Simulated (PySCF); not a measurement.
# BClF2 (chlorodifluoroborane) at 6 levels

Wanted: a comparison of 6 runs (HF/3-21G, BLYP/aug-cc-pVDZ, CAM-B3LYP/aug-cc-pVDZ, PBE0/aug-cc-pVDZ, revPBE/aug-cc-pVDZ, CCSD(T)/aug-cc-pVDZ) of BClF2 (chlorodifluoroborane). 

The calculation is run with PySCF 2.14.0.

1 further run of the same task is left out (set aside as unsound or not needed). Runs told in other sessions of the task aren't counted.

### 1 The molecule

BClF2 has 4 atoms, charge 0, and is taken as a singlet. As SMILES, `FB(F)Cl`. Geometry: relaxed at PBE0-D4/def2-TZVP.

Bond lengths: F1–B2 1.310 Å, B2–F3 1.310 Å, B2–Cl4 1.740 Å. Angles: F1–B2–F3 119.0°, F1–B2–Cl4 120.5°, F3–B2–Cl4 120.5°.

### 2 The energy at HF/3-21G (run 1)

geometry.xyz reads:

```xyz
4

F     -0.173700    -1.254300    -0.546300
B     -0.067100    -0.041300    -0.062000
F     -1.011600     0.830100    -0.317700
Cl     1.307900     0.405300     0.905700
```

calc.py reads:

```python
# FB(F)Cl
from pyscf import gto, scf

system = gto.Mole()
system.atom = 'geometry.xyz'
system.verbose = 3
system.charge = 0
system.max_memory = 1860
system.basis = '3-21g'
system.build()

hf = scf.RHF(system)
hf.conv_tol = 1e-10
hf.kernel()
if not hf.converged:
    hf = hf.newton().run(hf.mo_coeff, hf.mo_occ)

etot = hf.e_tot
print('E(%s) = %.9f' % ('HF', etot))
```

Started as:

```sh
OMP_NUM_THREADS=1 python calc.py
```

The log of the run:

```text
converged SCF energy = -679.819993254652
E(HF) = -679.819993255
```

It took 0.66 s on 1 thread of Arm Neoverse V1, shared host; peak memory 0.1 GiB.

### 3 A single-point energy at BLYP/aug-cc-pVDZ (run 2)

calc.py reads:

```python
from pyscf import gto, dft

mol = gto.Mole()
mol.atom = [
    ('F', (-0.173700, -1.254300, -0.546300)),
    ('B', (-0.067100, -0.041300, -0.062000)),
    ('F', (-1.011600, 0.830100, -0.317700)),
    ('Cl', (1.307900, 0.405300, 0.905700)),
]
mol.charge = 0
mol.basis = 'aug-cc-pvdz'
mol.verbose = 3
mol.max_memory = 1860
mol.build()

ks = dft.RKS(mol, xc='blyp')
ks.conv_tol = 1e-10
ks.grids.level = 5
ks.kernel()
if not ks.converged:
    ks = ks.newton().run(ks.mo_coeff, ks.mo_occ)

energy = ks.e_tot
print('E(%s) = %.9f' % ('BLYP', energy))
```

Started as:

```sh
OMP_NUM_THREADS=1 python calc.py
```

The log of the run:

```text
converged SCF energy = -684.895856484262
E(BLYP) = -684.895856484
```

It took 14 s on 1 thread of Arm Neoverse V1, shared host; peak memory 0.48 GiB.

### 4 A single-point energy at CAM-B3LYP/aug-cc-pVDZ (run 3)

mol.xyz reads:

```xyz
4
BClF2
F     -0.173700    -1.254300    -0.546300
B     -0.067100    -0.041300    -0.062000
F     -1.011600     0.830100    -0.317700
Cl     1.307900     0.405300     0.905700
```

job.py reads:

```python
# FB(F)Cl
from pyscf import gto, dft

mol = gto.Mole()
mol.atom = 'mol.xyz'
mol.max_memory = 1860
mol.spin = 0
mol.basis = 'aug-cc-pvdz'
mol.verbose = 3
mol.build()

myscf = dft.RKS(mol)
myscf.xc = 'cam-b3lyp'
myscf.grids.level = 5
myscf.conv_tol = 1e-10
myscf.kernel()
if not myscf.converged:
    myscf = myscf.newton().run(myscf.mo_coeff, myscf.mo_occ)

etot = myscf.e_tot
print('Final energy', etot)
```

Started as:

```sh
OMP_NUM_THREADS=1 python job.py
```

The log of the run:

```text
converged SCF energy = -684.88099480792
Final energy -684.8809948079204
```

It took 24 s on 1 thread of Arm Neoverse V1, shared host; peak memory 0.48 GiB.

Runs 4 to 5 aren't shown in full; the table further down has their settings and results.

### 5 The energy at CCSD(T)/aug-cc-pVDZ (run 6)

input.py reads:

```python
from pyscf import gto, cc

molecule = gto.Mole()
molecule.atom = [
    ('F', (-0.173700, -1.254300, -0.546300)),
    ('B', (-0.067100, -0.041300, -0.062000)),
    ('F', (-1.011600, 0.830100, -0.317700)),
    ('Cl', (1.307900, 0.405300, 0.905700)),
]
molecule.basis = 'aug-cc-pvdz'
molecule.max_memory = 1860
molecule.verbose = 3
molecule.spin = 0
molecule.build()

hf = molecule.RHF()
hf.conv_tol = 1e-10
hf.kernel()
if not hf.converged:
    hf = hf.newton().run(hf.mo_coeff, hf.mo_occ)

mycc = cc.CCSD(hf, frozen=8)
mycc.kernel()
e_t = mycc.ccsd_t()
etot = mycc.e_tot + e_t
print('Final energy', etot)
```

Started as:

```sh
OMP_NUM_THREADS=1 python input.py
```

The log of the run:

```text
converged SCF energy = -683.257260000139
E(CCSD) = -683.9002024091155  E_corr = -0.6429424089762719
CCSD(T) correction = -0.0166609787544185
Final energy -683.91686338787
```

Run time: 47 s. Hardware: 1 thread of Arm Neoverse V1, shared host; peak memory 0.56 GiB.

### 6 All runs side by side

```
run                  level  integration grid  frozen core orbitals  energy (Eh)  dipole moment (D) of the reference  HOMO energy (eV)  LUMO energy (eV)  wall time
  1               HF/3-21G                 –                     –  -679.819993                                0.38            -13.67              3.85     0.66 s
  2       BLYP/aug-cc-pVDZ                 5                     –  -684.895856                                0.18             -8.25             -1.26       14 s
  3  CAM-B3LYP/aug-cc-pVDZ                 5                     –  -684.880995                                0.21            -11.37              0.32       24 s
  4       PBE0/aug-cc-pVDZ                 5                     –  -684.551949                                0.21             -9.95             -0.32       13 s
  5     revPBE/aug-cc-pVDZ                 5                     –  -684.761816                                0.15             -8.36             -1.26       14 s
  6    CCSD(T)/aug-cc-pVDZ                 –                     8  -683.916863                                0.25            -13.52              1.28       47 s
```

### 7 Outcome

| quantity | value |
| --- | --- |
| run 6: total energy | -683.91686 Eh |
| run 6: dipole moment (Hartree–Fock density) | 0.25 D |
| run 6: HOMO energy (Hartree–Fock orbitals) | -13.52 eV |
| run 6: LUMO energy (Hartree–Fock orbitals) | 1.28 eV |
| run 6: HOMO–LUMO gap (Hartree–Fock orbitals) | 14.79 eV |
| run 6: correlation energy (8 core orbitals frozen) | -659.6 mEh |
| run 6: (T) correction | -16.66 mEh |
| run 6: T1 diagnostic | 0.013 |

In words: Over runs 1, 2, 3, 4, 5 the dipole moment (its size) runs from 0.15 D (revPBE/aug-cc-pVDZ) to 0.38 D (HF/3-21G). The two ends differ in method and basis. The two dipoles point in opposite directions. Over runs 1, 2, 3, 4, 5 the HOMO–LUMO gap runs from 7.00 eV (BLYP/aug-cc-pVDZ) to 17.52 eV (HF/3-21G). Totals of different functionals can't be ranked against each other. All runs together took 1.9 min, the longest 47 s.
